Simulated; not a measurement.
# W2Se3: a trial structure relaxed, part 2 of 2

Where does W2Se3 go from the start given, A-type sesquioxide type (P-3m1, No. 164)?

DFT PBE, scalar-relativistic, plane waves, PAW. Earlier steps stand in the parts before.

## (4) Relaxing cell and atoms

input.yaml reads:

```yaml
crystal:
  lattice:
    - [4.3487761001, 0.0, 0.0]
    - [-2.1743880501, 3.7661505781, 0.0]
    - [0.0, 0.0, 7.2184231633]
  atoms:
    - { symbol: W, position: [0.3333333333, 0.6666666667, 0.0919975997] }
    - { symbol: W, position: [0.6666666667, 0.3333333333, 0.9080024003] }
    - { symbol: Se, position: [0.0, 0.0, 0.0] }
    - { symbol: Se, position: [0.3333333333, 0.6666666667, 0.7371692345] }
    - { symbol: Se, position: [0.6666666667, 0.3333333333, 0.2628307655] }
basis:
  ecutwfc: 420
kpoints:
  mp_grid: { grid: [12, 12, 6] }
hamiltonian:
  xc: pbe
scf:
  occupations: { method: gaussian, width: 0.1 }
output:
  forces: true
  stress: true
  eigenvalues: true
relax:
  adjacent_minimum: "off"
  f_tol: 0.01
  max_steps: 80
  cell: { stress_tol: 0.05 }
```

On the command line:

```console
$ dft run input.yaml --threads 1 --pin off --max-ram 2560MiB --backend cpu --events-out ev --progress --plain --runs-dir out
```

The log of the run:

```text
Warning: RAYON_NUM_THREADS=1 ignored (pool sized by the plan → 1); use --threads N
Engine: dft, x86_64-unknown-linux-gnu
Pseudopotentials: kind: paw
Pseudopotential: W, paw, valence charge 14, recommended cutoff 420 eV (normal), W.paw
Pseudopotential: Se, paw, valence charge 16, recommended cutoff 420 eV (normal), Se.paw
Functional definition: PBE
  parameter kappa = 0.804
  parameter beta = 0.06672455060314922
  exchange = pbe_x(kappa = kappa, mu = beta*pi^2/3)
  correlation = pbe_c(beta = beta)
Crystal: 5 atoms, lattice volume = 118.224 Å³
Basis set: ecut = 420 eV, 2311 PW (Γ), exchange–correlation on 60×60×100 points (8 copies of the dense FFT grid, shifted against one another)
Bands: 46, of which v1, the nominal top of the filled ones, is band 38 counted from 1 (37 counted from 0)
Symmetry: 12 space group operations
Space group: P-3m1 (ITA 164), of the structure as read, at distance tolerance 4.9e-5 Å
k-points: 100 of 864
Non-local potential: W, projectors of the file, l = 0: 3, l = 1: 2, l = 2: 2, l = 3: 1
Non-local potential: Se, projectors of the file, l = 0: 2, l = 1: 2, l = 2: 3, l = 3: 1
PAW form: soft (Blöchl's): semilocal exchange-correlation on the pseudo side does not see the compensation charge
PAW one-centre angular grid: W, 590 points (default); XC on 64 Gauss nodes
PAW one-centre angular grid: Se, 590 points (default); XC on 64 Gauss nodes
Initial density: superposition of atomic densities (neutral atoms: chi_scale 0, normalization atom), corrected by the library's trained network
Initial wavefunctions: pseudopotential atomic-orbital guess
Functional: x = pbe(κ = 0.804, μ = 0.2195149727645171), c = pbe(β = 0.06672455060314922)
SCF iter   1: F=—  HF=-37176.133484 eV  |F-HF|=—  |Δ(HF+E_count)|=         —  Δρ=6.85e-3  dr2=9.36e-2  ethr=1.77e-3  ⟨swp⟩=6.8  Hψ=18379  notcnv=0
preconditioner: auto → LDOS  [metal: Δε(μ)=0.026 eV  Ē_g=8.067 eV  σ=0.100 eV  W_gap=0.15  n_scr=34 (ndim 8)  ℏωp=18.7 eV  f_vac=0.198  D(μ)=3.79/eV (n_scr^D=22)  β→1.0]
SCF iter   2: F=—  HF=-37176.127065 eV  |F-HF|=—  |Δ(HF+E_count)|=   6.42e-3  Δρ=2.50e-3  dr2=1.10e-2  ethr=1.23e-4  ⟨swp⟩=2.0  Hψ=7407  notcnv=0  defer=149
SCF iter   3: F=—  HF=-37176.125115 eV  |F-HF|=—  |Δ(HF+E_count)|=   1.95e-3  Δρ=6.47e-4  dr2=9.31e-4  ethr=1.45e-5  ⟨swp⟩=2.0  Hψ=8054  notcnv=0  defer=149
SCF iter   4: F=—  HF=-37176.124840 eV  |F-HF|=—  |Δ(HF+E_count)|=   2.76e-4  Δρ=1.40e-4  dr2=2.03e-5  ethr=1.22e-6  ⟨swp⟩=2.1  Hψ=8064  notcnv=0  defer=149
SCF iter   5: F=—  HF=-37176.124839 eV  |F-HF|=—  |Δ(HF+E_count)|=   1.12e-6  Δρ=3.85e-5  dr2=1.99e-6  ethr=2.67e-8  ⟨swp⟩=3.0  Hψ=8600  notcnv=0  defer=149
SCF iter   6: F=—  HF=-37176.124840 eV  |F-HF|=—  |Δ(HF+E_count)|=   1.69e-6  Δρ=1.12e-5  dr2=1.72e-7  ethr=2.61e-9  ⟨swp⟩=2.1  Hψ=7580  notcnv=0  defer=149
SCF iter   7: F=-37176.124841 eV  HF=-37176.124841 eV  |F-HF|=2.10e-9  |Δ(HF+E_count)|=   1.76e-7  Δρ=3.43e-6  dr2=1.79e-8  ethr=1.32e-10  ⟨swp⟩=10.9  Hψ=20776  notcnv=0
SCF 1 converged in 7 iterations: F = -37176.124841 eV  dr2 = 1.79e-8
relax step   1: F+E_penalty+E_count = -37176.12484059 eV  Δ(F+E_penalty+E_count) = +0.000e0 eV  max|allowed force component| = 8.426e-2 eV/Å  Δτ_max = 0.0000 Å  P = +0.102 GPa  Ω = 118.224 Å³  (7 SCF iters, dr2 threshold 1.00e-7 eV, accepted)
Crystal: 5 atoms, lattice volume = 118.657 Å³
Initial density: handed on by an earlier stage of this run
Initial wavefunctions: those handed on with the density
iter 1 solved again at ethr=2.85e-6 eV; its pass at ethr=3.10e-3 eV (dr2=2.17e-3 eV) is discarded
SCF iter   1: F=—  HF=-37176.123092 eV  |F-HF|=—  |Δ(HF+E_count)|=         —  Δρ=1.48e-3  dr2=2.11e-3  ethr=2.85e-6  ⟨swp⟩=2.7  Hψ=18157  notcnv=0
preconditioner: auto → LDOS  [metal: Δε(μ)=0.011 eV  Ē_g=8.072 eV  σ=0.100 eV  W_gap=0.06  n_scr=34 (ndim 8)  ℏωp=18.7 eV  f_vac=0.194  D(μ)=2.95/eV (n_scr^D=22)  β→1.0]
SCF iter   2: F=—  HF=-37176.122890 eV  |F-HF|=—  |Δ(HF+E_count)|=   2.02e-4  Δρ=4.52e-4  dr2=3.76e-4  ethr=2.77e-6  ⟨swp⟩=2.0  Hψ=6095  notcnv=0
SCF iter   3: F=—  HF=-37176.122802 eV  |F-HF|=—  |Δ(HF+E_count)|=   8.82e-5  Δρ=1.35e-4  dr2=2.84e-5  ethr=4.95e-7  ⟨swp⟩=2.0  Hψ=6437  notcnv=0
SCF iter   4: F=—  HF=-37176.122797 eV  |F-HF|=—  |Δ(HF+E_count)|=   4.05e-6  Δρ=3.19e-5  dr2=1.94e-6  ethr=3.73e-8  ⟨swp⟩=2.0  Hψ=6454  notcnv=0
SCF iter   5: F=-37176.122798 eV  HF=-37176.122798 eV  |F-HF|=3.16e-8  |Δ(HF+E_count)|=   3.66e-7  Δρ=9.04e-6  dr2=1.15e-7  ethr=5.84e-10  ⟨swp⟩=7.3  Hψ=19697  notcnv=0
SCF 2 converged in 5 iterations: F = -37176.122798 eV  dr2 = 1.15e-7
relax step   2: F+E_penalty+E_count = -37176.12279788 eV  Δ(F+E_penalty+E_count) = +2.043e-3 eV  max|allowed force component| = 1.946e-1 eV/Å  Δτ_max = 0.0168 Å  P = -0.043 GPa  Ω = 118.657 Å³  energy of the carried Pulay correction = -6.630e-5 eV  (5 SCF iters, dr2 threshold 4.44e-7 eV, rejected (line search))
Crystal: 5 atoms, lattice volume = 118.535 Å³
iter 1 solved again at ethr=1.09e-6 eV; its pass at ethr=3.10e-3 eV (dr2=8.26e-4 eV) is discarded
SCF iter   1: F=—  HF=-37176.125689 eV  |F-HF|=—  |Δ(HF+E_count)|=         —  Δρ=9.61e-4  dr2=8.07e-4  ethr=1.09e-6  ⟨swp⟩=2.8  Hψ=17601  notcnv=0
preconditioner: auto → LDOS  [metal: Δε(μ)=0.006 eV  Ē_g=8.074 eV  σ=0.100 eV  W_gap=0.03  n_scr=34 (ndim 8)  ℏωp=18.7 eV  f_vac=0.196  D(μ)=3.15/eV (n_scr^D=22)  β→1.0]
SCF iter   2: F=—  HF=-37176.125609 eV  |F-HF|=—  |Δ(HF+E_count)|=   7.97e-5  Δρ=3.11e-4  dr2=1.95e-4  ethr=1.06e-6  ⟨swp⟩=2.0  Hψ=6427  notcnv=0
SCF iter   3: F=—  HF=-37176.125559 eV  |F-HF|=—  |Δ(HF+E_count)|=   5.00e-5  Δρ=1.02e-4  dr2=1.89e-5  ethr=2.56e-7  ⟨swp⟩=2.0  Hψ=6703  notcnv=0
SCF iter   4: F=—  HF=-37176.125549 eV  |F-HF|=—  |Δ(HF+E_count)|=   9.89e-6  Δρ=2.36e-5  dr2=7.78e-7  ethr=2.49e-8  ⟨swp⟩=2.0  Hψ=6494  notcnv=0
SCF iter   5: F=—  HF=-37176.125551 eV  |F-HF|=—  |Δ(HF+E_count)|=   1.86e-6  Δρ=6.40e-6  dr2=5.77e-8  ethr=1.02e-9  ⟨swp⟩=2.4  Hψ=7013  notcnv=0
SCF iter   6: F=—  HF=-37176.125551 eV  |F-HF|=—  |Δ(HF+E_count)|=   3.30e-8  Δρ=1.62e-6  dr2=4.31e-9  ethr=7.59e-11  ⟨swp⟩=2.6  Hψ=8677  notcnv=0
SCF iter   7: F=—  HF=-37176.125551 eV  |F-HF|=—  |Δ(HF+E_count)|=   2.44e-9  Δρ=4.12e-7  dr2=2.00e-10  ethr=5.67e-12  ⟨swp⟩=2.0  Hψ=8209  notcnv=0
SCF iter   8: F=-37176.125551 eV  HF=-37176.125551 eV  |F-HF|=1.46e-11  |Δ(HF+E_count)|=  1.09e-10  Δρ=1.24e-7  dr2=1.21e-11  ethr=1.00e-12  ⟨swp⟩=6.6  Hψ=20160  notcnv=0
SCF 3 converged in 8 iterations: F = -37176.125551 eV  dr2 = 1.21e-11
relax step   3: F+E_penalty+E_count = -37176.12555109 eV  Δ(F+E_penalty+E_count) = -7.105e-4 eV  max|allowed force component| = 2.450e-3 eV/Å  Δτ_max = 0.0063 Å  P = +0.026 GPa  Ω = 118.535 Å³  energy of the carried Pulay correction = -4.769e-5 eV  (8 SCF iters, accepted)
Crystal: 5 atoms, lattice volume = 119.182 Å³
Basis set: ecut = 420 eV, 2347 PW (Γ), exchange–correlation on 60×60×100 points (8 copies of the dense FFT grid, shifted against one another)
iter 1 solved again at ethr=5.35e-7 eV; its pass at ethr=3.10e-3 eV (dr2=4.07e-4 eV) is discarded
SCF iter   1: F=—  HF=-37176.125699 eV  |F-HF|=—  |Δ(HF+E_count)|=         —  Δρ=5.00e-4  dr2=4.56e-4  ethr=5.35e-7  ⟨swp⟩=3.1  Hψ=22081  notcnv=0
preconditioner: auto → LDOS  [metal: Δε(μ)=0.010 eV  Ē_g=8.081 eV  σ=0.100 eV  W_gap=0.06  n_scr=34 (ndim 8)  ℏωp=18.6 eV  f_vac=0.198  D(μ)=3.11/eV (n_scr^D=22)  β→1.0]
SCF iter   2: F=—  HF=-37176.125691 eV  |F-HF|=—  |Δ(HF+E_count)|=   8.05e-6  Δρ=2.30e-4  dr2=1.57e-4  ethr=5.35e-7  ⟨swp⟩=2.1  Hψ=7687  notcnv=0
SCF iter   3: F=—  HF=-37176.125658 eV  |F-HF|=—  |Δ(HF+E_count)|=   3.30e-5  Δρ=6.04e-5  dr2=1.05e-5  ethr=2.06e-7  ⟨swp⟩=2.0  Hψ=5997  notcnv=0
SCF iter   4: F=—  HF=-37176.125645 eV  |F-HF|=—  |Δ(HF+E_count)|=   1.24e-5  Δρ=1.64e-5  dr2=4.06e-7  ethr=1.38e-8  ⟨swp⟩=2.1  Hψ=6092  notcnv=0
SCF iter   5: F=—  HF=-37176.125645 eV  |F-HF|=—  |Δ(HF+E_count)|=   1.25e-7  Δρ=4.64e-6  dr2=5.37e-8  ethr=5.35e-10  ⟨swp⟩=2.0  Hψ=6721  notcnv=0
SCF iter   6: F=-37176.125646 eV  HF=-37176.125646 eV  |F-HF|=2.18e-11  |Δ(HF+E_count)|=   1.45e-8  Δρ=1.33e-6  dr2=2.57e-9  ethr=2.14e-11  ⟨swp⟩=6.2  Hψ=18462  notcnv=0
SCF 4 converged in 6 iterations: F = -37176.125646 eV  dr2 = 2.57e-9
relax step   4: F+E_penalty+E_count = -37176.12564551 eV  Δ(F+E_penalty+E_count) = -9.442e-5 eV  max|allowed force component| = 4.448e-3 eV/Å  Δτ_max = 0.0103 Å  P = +0.038 GPa  Ω = 119.182 Å³  energy of the carried Pulay correction = -1.465e-4 eV  (6 SCF iters, dr2 threshold 1.62e-8 eV, accepted)
Crystal: 5 atoms, lattice volume = 119.698 Å³
Basis set: ecut = 420 eV, 2371 PW (Γ), exchange–correlation on 60×60×100 points (8 copies of the dense FFT grid, shifted against one another)
iter 1 solved again at ethr=3.45e-7 eV; its pass at ethr=3.10e-3 eV (dr2=2.62e-4 eV) is discarded
SCF iter   1: F=—  HF=-37176.125668 eV  |F-HF|=—  |Δ(HF+E_count)|=         —  Δρ=3.77e-4  dr2=2.96e-4  ethr=3.45e-7  ⟨swp⟩=3.7  Hψ=21776  notcnv=0
preconditioner: auto → LDOS  [metal: Δε(μ)=0.010 eV  Ē_g=8.079 eV  σ=0.100 eV  W_gap=0.06  n_scr=34 (ndim 8)  ℏωp=18.6 eV  f_vac=0.202  D(μ)=3.11/eV (n_scr^D=22)  β→1.0]
SCF iter   2: F=—  HF=-37176.125658 eV  |F-HF|=—  |Δ(HF+E_count)|=   9.80e-6  Δρ=1.79e-4  dr2=1.00e-4  ethr=3.45e-7  ⟨swp⟩=2.1  Hψ=6258  notcnv=0
SCF iter   3: F=—  HF=-37176.125637 eV  |F-HF|=—  |Δ(HF+E_count)|=   2.07e-5  Δρ=4.39e-5  dr2=5.84e-6  ethr=1.32e-7  ⟨swp⟩=2.0  Hψ=6009  notcnv=0
SCF iter   4: F=—  HF=-37176.125620 eV  |F-HF|=—  |Δ(HF+E_count)|=   1.67e-5  Δρ=1.20e-5  dr2=2.29e-7  ethr=7.69e-9  ⟨swp⟩=2.0  Hψ=6024  notcnv=0
SCF iter   5: F=—  HF=-37176.125620 eV  |F-HF|=—  |Δ(HF+E_count)|=   8.45e-8  Δρ=3.36e-6  dr2=2.74e-8  ethr=3.02e-10  ⟨swp⟩=2.0  Hψ=6631  notcnv=0
SCF iter   6: F=—  HF=-37176.125620 eV  |F-HF|=—  |Δ(HF+E_count)|=   7.48e-9  Δρ=9.85e-7  dr2=1.46e-9  ethr=3.61e-11  ⟨swp⟩=2.3  Hψ=7016  notcnv=0
SCF iter   7: F=-37176.125620 eV  HF=-37176.125620 eV  |F-HF|=5.09e-11  |Δ(HF+E_count)|=  7.71e-10  Δρ=1.67e-7  dr2=3.05e-11  ethr=1.00e-12  ⟨swp⟩=4.8  Hψ=22731  notcnv=0
SCF 5 converged in 7 iterations: F = -37176.125620 eV  dr2 = 3.05e-11
relax step   5: F+E_penalty+E_count = -37176.12562048 eV  Δ(F+E_penalty+E_count) = +2.503e-5 eV  max|allowed force component| = 2.796e-3 eV/Å  Δτ_max = 0.0078 Å  P = +0.018 GPa  Ω = 119.698 Å³  energy of the carried Pulay correction = -2.250e-4 eV  (7 SCF iters, accepted)
Initial wavefunctions: pseudopotential atomic-orbital guess (no wavefunctions were taken with the density)
iter 1 solved again at ethr=1.24e-7 eV; its pass at ethr=3.10e-3 eV (dr2=9.42e-5 eV) is discarded
SCF iter   1: F=—  HF=-37176.122710 eV  |F-HF|=—  |Δ(HF+E_count)|=         —  Δρ=2.52e-4  dr2=1.86e-6  ethr=1.24e-7  ⟨swp⟩=4.0  Hψ=31280  notcnv=0
preconditioner: auto → LDOS  [metal: Δε(μ)=0.010 eV  Ē_g=8.078 eV  σ=0.100 eV  W_gap=0.06  n_scr=34 (ndim 8)  ℏωp=18.6 eV  f_vac=0.202  D(μ)=3.14/eV (n_scr^D=22)  β→1.0]
SCF iter   2: F=—  HF=-37176.125854 eV  |F-HF|=—  |Δ(HF+E_count)|=   3.14e-3  Δρ=8.32e-6  dr2=2.90e-7  ethr=2.45e-9  ⟨swp⟩=3.1  Hψ=7380  notcnv=0
SCF iter   3: F=—  HF=-37176.125854 eV  |F-HF|=—  |Δ(HF+E_count)|=   4.76e-7  Δρ=4.49e-6  dr2=3.93e-8  ethr=3.81e-10  ⟨swp⟩=3.3  Hψ=7642  notcnv=0
SCF iter   4: F=—  HF=-37176.125854 eV  |F-HF|=—  |Δ(HF+E_count)|=   1.28e-7  Δρ=1.49e-6  dr2=7.03e-9  ethr=5.18e-11  ⟨swp⟩=3.5  Hψ=9405  notcnv=0
SCF iter   5: F=—  HF=-37176.125854 eV  |F-HF|=—  |Δ(HF+E_count)|=   6.53e-9  Δρ=5.27e-7  dr2=1.24e-9  ethr=9.25e-12  ⟨swp⟩=2.2  Hψ=5954  notcnv=0
SCF iter   6: F=—  HF=-37176.125854 eV  |F-HF|=—  |Δ(HF+E_count)|=  9.60e-10  Δρ=1.35e-7  dr2=7.50e-11  ethr=1.63e-12  ⟨swp⟩=2.5  Hψ=6227  notcnv=0
SCF iter   7: F=-37176.125854 eV  HF=-37176.125854 eV  |F-HF|=2.91e-11  |Δ(HF+E_count)|=  2.91e-11  Δρ=3.44e-8  dr2=2.87e-12  ethr=1.00e-12  ⟨swp⟩=6.5  Hψ=17809  notcnv=0
SCF 6 converged in 7 iterations: F = -37176.125854 eV  dr2 = 2.87e-12
relax step   6: F+E_penalty+E_count = -37176.12585422 eV  Δ(F+E_penalty+E_count) = -2.337e-4 eV  max|allowed force component| = 2.768e-3 eV/Å  Δτ_max = 0.0000 Å  P = +0.018 GPa  Ω = 119.698 Å³  stress off target by 1.83e-2 GPa  SCF on the basis re-selected at this cell (its energy is not comparable with the rows above)  (7 SCF iters)
basis re-selected at this cell: Δ(F+E_penalty+E_count) = -2.337e-4 eV, ΔP = -0.000 GPa vs the last step (what re-selecting the basis moved, of the pressure what is left beyond the Pulay correction that the steps carried, after the strain that the cell walked since its last selection, with what the two solves' SCF thresholds leave and, on support functions, any second-order correction that the steps lacked; it is no measure of the basis error at this ecutwfc). This SCF's stress stands 1.83e-2 GPa from its target on what of the cell is left free (relax.cell.stress_tol is 5.00e-2 GPa) and its largest allowed force component is 2.77e-3 eV/Å (relax.f_tol is 1.00e-2 eV/Å): within both
SCF converged after 7 iterations
Free energy (F): -37176.125854 eV
Harris-Foulkes:  -37176.125854 eV  (|F-HF|=2.91e-11)
Internal energy: -37176.110185 eV  (E = F + TS)
E sigma→0 (E₀):  -37176.118020 eV
Entropy (-TS):   -0.015669 eV (-3.134 meV/atom)
Fermi energy:    11.279526 eV
--- Per-component energies (eV) ---
  E_band       = -1554.970116
  E_kinetic    = 1258.665812
  E_local      = -12622.717532  (includes V_loc(G=0)·N_el)
  E_nonlocal   = -1780.131680
  E_hartree    = 5979.850175
  E_xc         = -845.878743
  E_vxc        = -771.541594  (∫ρ·V_xc dr)
  E_paw        = -22862.335343  (= ΣΔE_a)
  E_vpaw       = 401.056353  (= ΣTr[D̂ρ^β])
  E_aug_tail   = -0.001914  (compensation charges beyond the density's cutoff)
  E_ewald      = -6303.560961
  E_smearing   = -0.015669  (= −TS)
  E_closure    = 0.000000  (closes the sum)
  Σ components = -37176.125854   (vs F -37176.125854, Δ=0.00e0)
--- Forces (eV/Å), atoms counted from 1 ---
  atom   1  W      0.00000000     0.00000000     0.00276779
  atom   2  W     -0.00000000    -0.00000000    -0.00276779
  atom   3  Se    -0.00000000     0.00000000     0.00000000
  atom   4  Se     0.00000000     0.00000000    -0.00127368
  atom   5  Se    -0.00000000    -0.00000000     0.00127368
  max |Σ_I F_I| component: 1.16e-17 eV/Å
--- Stress (GPa, compression-positive) ---
        0.018329      -0.000000      -0.000000
       -0.000000       0.018329      -0.000000
       -0.000000      -0.000000       0.016761
  P = ⅓ Tr σ = 0.0178 GPa (0.178 kbar)
--- Band table (eV; the first three rows and the last of 100) ---
  k-point 0: bands = ["-63.4915", "-63.4328", "-37.8980", "-37.8980", "-37.7975", "-37.7975", "-37.7658", "-37.3652", "-37.3647", "-37.3507", "-37.3507", "-37.3505", "-37.3505", "-37.3171", "-37.3171", "-37.3170", "-37.3170", "-27.8817", "-27.8817", "-27.8462", "-27.7238", "-27.5727", "-27.5727", "-5.0120", "-2.6798", "-1.7701", "3.7597", "3.7597", "5.7079", "6.7691", "6.7691", "6.7998", "8.4198", "8.7950", "8.7950", "9.1808", "9.1808", "11.9748", "12.3667", "12.3667", "12.6433", "13.0525", "13.1424", "13.1424", "15.7853", "15.8317"]
  k-point 1: bands = ["-63.4915", "-63.4328", "-37.8980", "-37.8980", "-37.7975", "-37.7975", "-37.7658", "-37.3652", "-37.3647", "-37.3507", "-37.3507", "-37.3505", "-37.3505", "-37.3171", "-37.3171", "-37.3170", "-37.3170", "-27.8817", "-27.8817", "-27.8461", "-27.7238", "-27.5727", "-27.5727", "-5.0082", "-2.7049", "-1.7431", "3.7590", "3.7590", "5.5754", "6.7722", "6.7722", "6.9675", "8.3845", "8.7712", "8.7712", "9.2039", "9.2039", "11.9407", "12.3771", "12.3771", "12.5789", "13.1494", "13.1494", "13.3749", "15.6925", "15.7869"]
  k-point 2: bands = ["-63.4915", "-63.4328", "-37.8980", "-37.8980", "-37.7975", "-37.7975", "-37.7658", "-37.3652", "-37.3647", "-37.3506", "-37.3506", "-37.3505", "-37.3505", "-37.3171", "-37.3171", "-37.3170", "-37.3170", "-27.8817", "-27.8817", "-27.8461", "-27.7238", "-27.5727", "-27.5727", "-5.0007", "-2.7518", "-1.6926", "3.7576", "3.7576", "5.3741", "6.7784", "6.7784", "7.2591", "8.2866", "8.7296", "8.7296", "9.2439", "9.2439", "11.9637", "12.3982", "12.3982", "12.5487", "13.1635", "13.1635", "13.8754", "15.5292", "15.7032"]
  k-point 99: bands = ["-63.4621", "-63.4621", "-37.8967", "-37.8967", "-37.7974", "-37.7974", "-37.7662", "-37.3649", "-37.3649", "-37.3507", "-37.3506", "-37.3505", "-37.3505", "-37.3169", "-37.3169", "-37.3169", "-37.3169", "-27.9606", "-27.9251", "-27.9251", "-27.5932", "-27.5932", "-27.5162", "-3.6816", "-2.5649", "-2.5649", "3.5979", "3.5979", "4.9399", "6.8162", "6.8162", "7.4650", "8.2386", "8.2386", "8.4950", "8.8301", "9.6976", "9.6976", "11.6783", "11.6783", "12.2123", "12.7928", "13.8678", "13.8678", "14.5587", "16.5899"]
--- Relaxed structure (5 steps of the walk, 4 accepted, 1 SCFs on fresh bases) ---
  F+E_penalty+E_count = -37176.12585422 eV   max|allowed force component| = 2.768e-3 eV/Å   (the final SCF, on the basis selected at the relaxed cell)
  cell:  # Å, volume = 119.6983 Å³
    - [4.349694021988429, 2.887356778537399e-11, -7.679230300179441e-33]
    - [-2.1748470110192195, 3.7669455217168513, 9.375715596764158e-35]
    - [-2.3510321094130884e-32, -3.7721481079038604e-34, 7.305331252422401]
  atoms:
    - { symbol: W, position: [0.3333333333333333, 0.6666666666666666, 0.09016394202223087] }
    - { symbol: W, position: [0.6666666666666666, 0.33333333333333337, 0.9098360579777689] }
    - { symbol: Se, position: [2.3478967714563123e-34, 7.24453443195365e-36, 6.00797236713868e-21] }
    - { symbol: Se, position: [0.3333333333333333, 0.6666666666666666, 0.7394734748810748] }
    - { symbol: Se, position: [0.6666666666666666, 0.33333333333333337, 0.26052652511892493] }
```

It took 2.9 min on 1 thread of Intel Xeon Platinum 8488C (Sapphire Rapids), shared host; peak memory 0.7 GiB.

Relaxation path:

| step | energy from step 1 (eV/cell) | largest force component (eV/Å) | pressure (GPa) | volume (Å³) |
| --- | --- | --- | --- | --- |
| 1 | 0.0000 | 0.0843 | 0.10 | 118.22 |
| 2 | 0.0020 | 0.1946 | -0.04 | 118.66 |
| 3 | -0.0007 | 0.0024 | 0.03 | 118.54 |
| 4 | -0.0008 | 0.0044 | 0.04 | 119.18 |
| 5 | -0.0008 | 0.0028 | 0.02 | 119.70 |
| 6 | -0.0010 | 0.0028 | 0.02 | 119.70 |

Step 1 is the start. Step 6 repeats the geometry before it on a plane-wave basis chosen anew for that cell, so its energy need not be comparable with the rows above. Step 2 was tried and not accepted.

|  | before | after | change |
| --- | --- | --- | --- |
| a (Å) | 4.349 | 4.350 | 0.0 % |
| b (Å) | 4.349 | 4.350 | 0.0 % |
| c (Å) | 7.218 | 7.305 | +1.2 % |
| volume (Å³/atom) | 23.64 | 23.94 | +1.2 % |
| shortest distance (Å) | 2.561 | 2.562 | 0.0 % |
| space group (0.01 Å) | P-3m1 | P-3m1 | same |

Forces and stress were held to the start's 12 operations: a distortion of lower symmetry was not tested.

## (5) Results

This closing draws on all 2 parts. Changes of volume or cell count from the first structure of part 1.

Formation energies count from the elements, computed with the same settings in runs not shown here.

| quantity | value |
| --- | --- |
| cell | a = 4.350 Å, b = 4.350 Å, c = 7.305 Å, α = 90.00°, β = 90.00°, γ = 120.00° |
| space group | P-3m1 (No. 164) |
| volume | 23.94 Å³/atom |
| gap on the mesh | none (metal) |
| formation energy from the elements | +0.154 eV/atom |

In words: The space group stayed P-3m1, and from the first guess the volume went from 21.59 to 23.94 Å³/atom. The formation energy of +0.15 eV/atom is positive, so the elements lie lower than this structure; another structure of the compound can lie lower. The runs treat W without spin-orbit coupling. Layers here are held mostly by dispersion, which this level lacks, so their spacing and the stiffness across them are unreliable there.
